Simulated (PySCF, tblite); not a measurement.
# C4H12GeO3: geometry, infrared bands and NMR shifts

What infrared bands and NMR shifts should C4H12GeO3 (`CCO[C@@H](OC)[O][GeH3]`) show?

Programs: tblite 0.8.0 and PySCF 2.14.0, with density-fitted response routines of our own. Each step states its level of theory. These are calculated values for one molecule in the gas phase, unless marked as measured. Atoms are numbered from 0 throughout.

## Step 1: The molecule as given

20 atoms, charge 0, multiplicity 1; geometry from: force field or distance geometry start.

Bonds of the start (Å): C0–C1 1.51, C1–O2 1.43, O2–C3 1.42, C3–O4 1.41, O4–C5 1.41, C3–O6 1.42, O6–Ge7 1.80, C0–H8 1.11, C0–H9 1.11, C0–H10 1.12, C1–H11 1.10, C1–H12 1.10, C3–H13 1.12, C5–H14 1.11, C5–H15 1.10, C5–H16 1.11, Ge7–H17 1.55, Ge7–H18 1.55, Ge7–H19 1.55.

## Step 2: Relaxing the molecule with GFN2-xTB

What the job is given:

```
{"job": {"kind": "relax", "xc": "GFN2-xTB", "basis": "xTB"}, "charge": 0, "multiplicity": 1}
C     -2.790900    -1.118300    -0.428600
C     -1.519200    -0.337200    -0.686700
O     -0.690200    -0.418200     0.478100
C      0.454900     0.396700     0.302900
O      0.093500     1.738100     0.546700
C      1.098100     2.602100     0.056900
O      1.408000     0.014600     1.278500
Ge     2.123300    -1.577200     0.822900
H     -3.441300    -1.073500    -1.328200
H     -2.570200    -2.179300    -0.200200
H     -3.350700    -0.676100     0.430000
H     -1.786300     0.709700    -0.913600
H     -1.001500    -0.798400    -1.539700
H      0.889900     0.265400    -0.722300
H      2.086000     2.388900     0.526400
H      1.173000     2.551300    -1.036800
H      0.834700     3.648000     0.331600
H      2.864800    -1.453000    -0.532200
H      3.118300    -2.030000     1.917600
H      1.000800    -2.643000     0.693600
```

On the command line:

```console
$ OMP_NUM_THREADS=1 python probes_run.py task.json out
```

The driver reads the jobs from task.json and runs them one after another.

The log of the run:

```text
step      E/eV     max force
  0    -784.12101    1.968
  1    -784.29272    0.737
  2    -784.34657    0.541
  3    -784.37264    0.369
  4    -784.39061    0.315
  5    -784.40122    0.312
  6    -784.41171    0.257
  7    -784.42026    0.251
  8    -784.43011    0.219
  9    -784.43776    0.195
 10    -784.44305    0.165
 11    -784.44644    0.143
 12    -784.44963    0.157
 13    -784.45366    0.168
 14    -784.45778    0.168
 15    -784.46127    0.155
 16    -784.46450    0.155
 17    -784.46811    0.146
 18    -784.47221    0.171
 19    -784.47673    0.189
 20    -784.48193    0.229
 21    -784.48840    0.219
 22    -784.49632    0.181
 23    -784.50392    0.178
 24    -784.50993    0.180
 25    -784.51562    0.194
 26    -784.52213    0.238
 27    -784.53040    0.250
 28    -784.54053    0.273
 29    -784.55115    0.245
 30    -784.55989    0.163
 31    -784.56538    0.162
 32    -784.56906    0.168
 33    -784.57216    0.222
 34    -784.57464    0.186
 35    -784.57879    0.149
 36    -784.58328    0.114
 37    -784.58639    0.112
 38    -784.59076    0.143
 39    -784.59567    0.160
 40    -784.60115    0.190
 41    -784.60690    0.180
 42    -784.61172    0.159
 43    -784.61675    0.226
 44    -784.62144    0.241
 45    -784.62594    0.150
 46    -784.63046    0.210
 47    -784.63595    0.197
 48    -784.64250    0.169
 49    -784.64810    0.193
 50    -784.65247    0.213
 51    -784.65735    0.179
 52    -784.66179    0.196
 53    -784.66759    0.168
 54    -784.67367    0.184
 55    -784.68093    0.181
 56    -784.68815    0.264
 57    -784.69650    0.285
 58    -784.70527    0.334
 59    -784.71259    0.362
 60    -784.72851    0.338
 61    -784.74618    0.265
 62    -784.76462    0.255
 63    -784.77494    0.214
 64    -784.77635    0.271
 65    -784.78411    0.166
 66    -784.78731    0.152
 67    -784.79270    0.112
 68    -784.79604    0.118
 69    -784.79845    0.112
 70    -784.80054    0.091
 71    -784.80215    0.094
 72    -784.80402    0.093
 73    -784.80615    0.093
 74    -784.80833    0.111
 75    -784.81029    0.112
 76    -784.81220    0.100
 77    -784.81402    0.125
 78    -784.81580    0.103
 79    -784.81745    0.107
 80    -784.81929    0.088
 81    -784.82101    0.083
 82    -784.82273    0.102
 83    -784.82445    0.104
 84    -784.82661    0.132
 85    -784.82906    0.103
 86    -784.83144    0.097
 87    -784.83302    0.091
 88    -784.83410    0.088
 89    -784.83500    0.075
 90    -784.83604    0.068
 91    -784.83738    0.069
 92    -784.83844    0.088
 93    -784.83950    0.086
 94    -784.84055    0.067
 95    -784.84157    0.076
 96    -784.84257    0.063
 97    -784.84360    0.057
 98    -784.84476    0.076
 99    -784.84616    0.086
100    -784.84777    0.099
101    -784.84935    0.078
102    -784.85044    0.117
103    -784.85178    0.092
104    -784.85289    0.098
105    -784.85408    0.075
106    -784.85496    0.060
107    -784.85576    0.068
108    -784.85637    0.052
109    -784.85683    0.050
110    -784.85724    0.035
111    -784.85768    0.042
112    -784.85811    0.051
113    -784.85851    0.045
114    -784.85896    0.049
115    -784.85952    0.052
116    -784.86025    0.060
117    -784.86099    0.060
118    -784.86173    0.056
119    -784.86250    0.067
120    -784.86342    0.076
121    -784.86426    0.081
122    -784.86498    0.072
123    -784.86549    0.052
124    -784.86595    0.042
125    -784.86626    0.031
126    -784.86643    0.021
127    -784.86652    0.018
128    -784.86659    0.018
129    -784.86667    0.023
130    -784.86677    0.025
131    -784.86687    0.020
132    -784.86696    0.021
133    -784.86704    0.018
134    -784.86711    0.018
135    -784.86717    0.018
136    -784.86722    0.016
137    -784.86727    0.021
138    -784.86733    0.021
139    -784.86742    0.027
140    -784.86755    0.025
141    -784.86775    0.031
142    -784.86800    0.033
143    -784.86828    0.046
144    -784.86854    0.046
145    -784.86878    0.040
146    -784.86902    0.046
147    -784.86931    0.046
148    -784.86971    0.061
149    -784.87020    0.073
150    -784.87072    0.061
151    -784.87116    0.041
152    -784.87145    0.025
153    -784.87158    0.051
154    -784.87163    0.044
155    -784.87178    0.026
156    -784.87187    0.019
157    -784.87199    0.025
158    -784.87213    0.030
159    -784.87230    0.029
160    -784.87245    0.034
161    -784.87257    0.029
162    -784.87268    0.021
163    -784.87277    0.019
164    -784.87283    0.024
165    -784.87287    0.016
166    -784.87291    0.013
167    -784.87295    0.011
168    -784.87299    0.013
169    -784.87303    0.013
170    -784.87307    0.013
171    -784.87311    0.011
172    -784.87314    0.009
```

The steps of the relaxation: (not every step is listed)

| step | energy from step 0 (eV) | largest force (eV/Å) |
| --- | --- | --- |
| 0 | 0.0000 | 1.9683 |
| 1 | -0.1717 | 0.7371 |
| 2 | -0.2256 | 0.5409 |
| 3 | -0.2516 | 0.3694 |
| 4 | -0.2696 | 0.3155 |
| 5 | -0.2802 | 0.3123 |
| 6 | -0.2907 | 0.2570 |
| 7 | -0.2993 | 0.2511 |
| 8 | -0.3091 | 0.2194 |
| 23 | -0.3829 | 0.1777 |
| 38 | -0.4698 | 0.1433 |
| 53 | -0.5466 | 0.1677 |
| 68 | -0.6750 | 0.1184 |
| 83 | -0.7034 | 0.1039 |
| 98 | -0.7237 | 0.0760 |
| 113 | -0.7375 | 0.0447 |
| 128 | -0.7456 | 0.0182 |
| 143 | -0.7473 | 0.0461 |
| 158 | -0.7511 | 0.0300 |
| 167 | -0.7519 | 0.0108 |
| 168 | -0.7520 | 0.0128 |
| 169 | -0.7520 | 0.0135 |
| 170 | -0.7521 | 0.0135 |
| 171 | -0.7521 | 0.0112 |
| 172 | -0.7521 | 0.0093 |

Distances of close pairs at the start and the end, largest changes first:

| bond | before (Å) | after (Å) | change (Å) |
| --- | --- | --- | --- |
| C3–O6 | 1.416 | 1.354 | -0.063 |
| Ge7–H19 | 1.553 | 1.492 | -0.061 |
| Ge7–H17 | 1.550 | 1.494 | -0.056 |
| Ge7–H18 | 1.547 | 1.497 | -0.050 |
| O2–C3 | 1.416 | 1.382 | -0.034 |
| C0–H10 | 1.116 | 1.086 | -0.030 |
| C5–H16 | 1.113 | 1.087 | -0.026 |
| C0–H8 | 1.111 | 1.086 | -0.025 |

The next job starts from the end point, and lists it.

## Step 3: Harmonic vibrations with GFN2-xTB

What the job is given:

```
{"job": {"kind": "ir", "xc": "GFN2-xTB", "basis": "xTB"}, "charge": 0, "multiplicity": 1}
C     -2.472931    -1.448650    -0.595743
C     -1.548681    -0.264500    -0.814084
O     -0.251368    -0.626136    -0.358138
C      0.716498     0.356722    -0.441321
O      0.328994     1.406941     0.396415
C      1.161360     2.541890     0.303224
O      1.890798    -0.196929    -0.058263
Ge     1.672292    -1.396181     1.253845
H     -3.481797    -1.189846    -0.904607
H     -2.128228    -2.303046    -1.171513
H     -2.477032    -1.718554     0.456603
H     -1.898046     0.610963    -0.255867
H     -1.488650    -0.004413    -1.880795
H      0.817054     0.738734    -1.483283
H      2.197857     2.284368     0.536652
H      1.113260     2.971599    -0.704275
H      0.780978     3.254584     1.031022
H      1.148002    -2.679009     0.695745
H      3.105031    -1.519817     1.671479
H      0.809463    -0.808041     2.319866
```

The log of the run:

```text
mode    cm-1     km/mol
  1      50.3      0.11
  2      60.9      2.88
  3      80.4      1.19
  4      99.0      7.76
  5     121.5      6.36
  6     178.2      4.95
  7     197.9      2.47
  8     211.7      2.55
  9     235.4      6.60
 10     285.4      1.25
 11     351.4      3.56
 12     443.0     51.67
 13     504.3     59.04
 14     550.8     35.77
 15     593.0     30.00
 16     614.4     81.13
 17     705.1     57.14
 18     747.2    196.36
 19     801.6    146.18
 20     828.0    149.94
 21     838.8     10.90
 22     944.9      7.35
 23     976.0    138.36
 24    1077.0     88.50
 25    1086.1    148.59
 26    1110.2    182.16
 27    1122.9     62.81
 28    1135.1      5.04
 29    1146.3     52.81
 30    1153.6    128.48
 31    1172.0     72.34
 32    1241.4      3.49
 33    1296.3     87.62
 34    1332.3     11.68
 35    1342.5     42.81
 36    1393.9      2.23
 37    1397.3      7.59
 38    1458.2      5.53
 39    1470.8      4.32
 40    1480.2      3.60
 41    1482.5      1.00
 42    1490.2      4.39
 43    1978.7     36.56
 44    2055.8    469.47
 45    2069.2    451.13
 46    2728.9    166.58
 47    2873.1     56.75
 48    2912.5     51.02
 49    2929.1     29.65
 50    2953.1     27.79
 51    3028.8     13.34
 52    3048.5     17.94
 53    3051.1     22.26
 54    3054.5     23.49
```

The strongest bands and the atoms that carry them (share of the mass-weighted mode):

| cm⁻¹ | km/mol | atoms |
| --- | --- | --- |
| 747 | 196.4 | H18 38 %, H19 31 %, H17 26 % |
| 802 | 146.2 | H19 59 %, H18 21 %, H17 17 % |
| 828 | 149.9 | H17 49 %, H18 43 % |
| 1086 | 148.6 | O4 49 %, C5 33 % |
| 1110 | 182.2 | O2 39 %, C3 21 %, C1 19 % |
| 2056 | 469.5 | H17 53 %, H18 45 % |
| 2069 | 451.1 | H19 71 %, H18 16 %, H17 12 % |
| 2729 | 166.6 | H13 94 % |

## Step 4: Nuclear shieldings: PBE0/pcSseg-1

The job, as its differences from that of step 3:

```diff
@@ -1,2 +1,2 @@
-{"job": {"kind": "ir", "xc": "GFN2-xTB", "basis": "xTB"}, "charge": 0, "multiplicity": 1}
+{"job": {"kind": "nmr", "xc": "PBE0", "basis": "pcSseg-1"}, "charge": 0, "multiplicity": 1}
 C     -2.472931    -1.448650    -0.595743
```

Level: GIAO PBE0/pcSseg-1 NMR shielding, non-relativistic, gas phase.

The log of the run:

```text
coarse grid: 73344 points
cycle   1  E = -2461.1531592144  dE =  4.268e-01  |g| = 1.287e+00  |ddm| = 3.866e+00
cycle   2  E = -2460.9385441438  dE =  2.146e-01  |g| = 1.670e+00  |ddm| = 1.725e+00
cycle   3  E = -2461.3529106113  dE = -4.144e-01  |g| = 1.956e-01  |ddm| = 1.156e+00
cycle   4  E = -2461.3584942902  dE = -5.584e-03  |g| = 7.994e-02  |ddm| = 1.592e-01
cycle   5  E = -2461.3594014983  dE = -9.072e-04  |g| = 2.059e-02  |ddm| = 5.879e-02
cycle   6  E = -2461.3594682706  dE = -6.677e-05  |g| = 5.551e-03  |ddm| = 1.530e-02
cycle   7  E = -2461.3594728541  dE = -4.584e-06  |g| = 5.401e-04  |ddm| = 3.824e-03
final grid: 155960 points
cycle   8  E = -2461.3594921849  dE = -5.845e-08  |g| = 5.437e-04  |ddm| = 1.667e-03
cycle   9  E = -2461.3594921555  dE =  2.939e-08  |g| = 6.697e-04  |ddm| = 8.780e-04
cycle  10  E = -2461.3594922459  dE = -9.044e-08  |g| = 6.303e-05  |ddm| = 4.786e-04
cycle  11  E = -2461.3594922465  dE = -6.198e-10  |g| = 1.696e-05  |ddm| = 4.790e-05
converged SCF energy = -2461.3594922465

GIAO shielding tensors (ppm)
atom      isotropic    diamagn.    paramagn.     s11        s22        s33       span
  0 C      170.384     247.658     -77.275    156.453    168.872    185.827     29.374
  1 C      122.113     245.558    -123.445     92.799    106.005    167.534     74.734
  2 O      215.457     405.735    -190.278    162.375    198.136    285.861    123.486
  3 C       71.752     241.820    -170.068     57.348     73.079     84.829     27.481
  4 O      250.613     403.677    -153.064    183.241    237.717    330.881    147.640
  5 C      132.649     243.551    -110.902    103.498    111.249    183.201     79.703
  6 O      258.958     404.187    -145.229    230.724    231.256    314.894     84.170
  7 Ge    1441.595    2756.995   -1315.400   1328.525   1382.846   1613.415    284.890
  8 H       30.670      27.606       3.064     26.453     27.588     37.970     11.516
  9 H       30.204      29.670       0.534     26.240     28.431     35.940      9.701
 10 H       30.275      30.766      -0.491     26.086     29.556     35.182      9.096
 11 H       27.623      32.472      -4.849     21.669     29.320     31.881     10.212
 12 H       28.133      31.269      -3.136     23.345     27.546     33.507     10.162
 13 H       26.337      31.996      -5.659     23.813     24.605     30.594      6.780
 14 H       28.028      29.281      -1.253     23.008     27.069     34.008     11.000
 15 H       28.590      29.086      -0.495     24.113     26.124     35.534     11.421
 16 H       28.070      28.832      -0.761     24.091     25.586     34.534     10.443
 17 H       26.855      30.527      -3.672     19.494     23.565     37.505     18.010
 18 H       27.416      29.244      -1.828     20.397     22.693     39.156     18.759
 19 H       26.760      30.750      -3.991     19.816     23.993     36.470     16.655
```

It took 22 s on 1 thread of AMD EPYC 9R45, shared host; peak memory 0.98 GiB.

The references, computed at this level on geometries of the same kind, shield at (ppm): 1H TMS 31.72, 13C TMS 186.9, 17O H2O 336.1, 73Ge GeMe4 1331. Their shielding less the atom's gives the shift. The references are single molecules in the gas phase, so shifts against H2O, NH3, PH3, H3PO4 or CFCl3 are not on the usual liquid scales and can be off by tens of ppm. Atoms listed in one row are averaged.

| atoms | environment | σ (ppm) | δ (ppm) |
| --- | --- | --- | --- |
| C3 | sp3 carbon bearing three oxygens | 71.8 | 115.2 |
| C1 | sp3 CH2 bonded to O | 122.1 | 64.8 |
| C5 | methyl carbon bonded to O | 132.6 | 54.3 |
| C0 | methyl carbon | 170.4 | 16.5 |
| H13 | hydrogen on an sp3 carbon bearing three oxygens | 26.34 | 5.38 |
| H17, H18, H19 | hydrogen on a germanium bonded to O | 27.01 | 4.71 |
| H11 | hydrogen on an sp3 CH2 bonded to O | 27.62 | 4.09 |
| H12 | hydrogen on an sp3 CH2 bonded to O | 28.13 | 3.58 |
| H14, H15, H16 | hydrogen on a methyl carbon bonded to O | 28.23 | 3.49 |
| H8, H9, H10 | hydrogen on a methyl carbon | 30.38 | 1.33 |
| O2 | ether oxygen | 215.5 | 120.6 |
| O4 | ether oxygen | 250.6 | 85.5 |
| O6 | oxygen bonded to C, Ge | 259.0 | 77.1 |
| Ge7 | germanium bonded to O, 3 H | 1442 | -111 |

Charges from the same density, by scheme (e):

| atoms | Mulliken | IAO | Hirshfeld | ESP fit |
| --- | --- | --- | --- | --- |
| C0 | -0.28 | -0.42 | -0.12 | -0.37 |
| C1 | 0.02 | -0.05 | 0.01 | 0.34 |
| O2 | -0.57 | -0.39 | -0.12 | -0.31 |
| C3 | 0.66 | 0.45 | 0.16 | 0.27 |
| O4 | -0.52 | -0.42 | -0.15 | -0.27 |
| C5 | -0.04 | -0.21 | -0.04 | -0.23 |
| O6 | -0.69 | -0.61 | -0.24 | -0.41 |
| Ge7 | 0.50 | 0.72 | 0.36 | 0.45 |

Mayer bond orders: C0–C1 1.07, C1–O2 0.88, O2–C3 0.93, C3–O4 0.92, O4–C5 0.92, C3–O6 1.01, O6–Ge7 0.76.

## Step 5: Outcome

| quantity | value |
| --- | --- |
| strongest single infrared mode (GFN2-xTB) | 2056 cm⁻¹, 469 km/mol |
| zero-point energy (GFN2-xTB) | 96.5 kcal/mol |
| 13C shifts against TMS (PBE0/pcSseg-1) | 115.2, 64.8, 54.3, 16.5 ppm |
| 1H shifts against TMS (PBE0/pcSseg-1, means over atoms taken as alike) | 5.38, 4.71, 4.09, 3.58, 3.49, 1.33 ppm |
| 17O shifts against H2O (PBE0/pcSseg-1) | 120.6, 85.5, 77.1 ppm |
| 73Ge shifts against GeMe4 (PBE0/pcSseg-1) | -111 ppm |

The optimisation took 172 steps and gained 0.752 eV; among the close pairs (by a distance rule), C3–O6 changed most, from 1.416 to 1.354 Å. All 54 modes are real, so the xTB geometry is a minimum. The strongest single mode, at 2056 cm⁻¹, moves mainly H17 and H18. GFN2-xTB is a fitted tight-binding method: band positions and strengths are rough. Its intensities can rank the bands wrongly. The most deshielded hydrogen is H13 (hydrogen on an sp3 carbon bearing three oxygens), at 5.38 ppm: its carbon carries O, which withdraws density. At PBE0/pcSseg-1: The largest span, 285 ppm, is at Ge7, where the paramagnetic term is -1315 ppm. Spin-orbit coupling is left out, which matters for shieldings and couplings at and beside the heavy atoms.
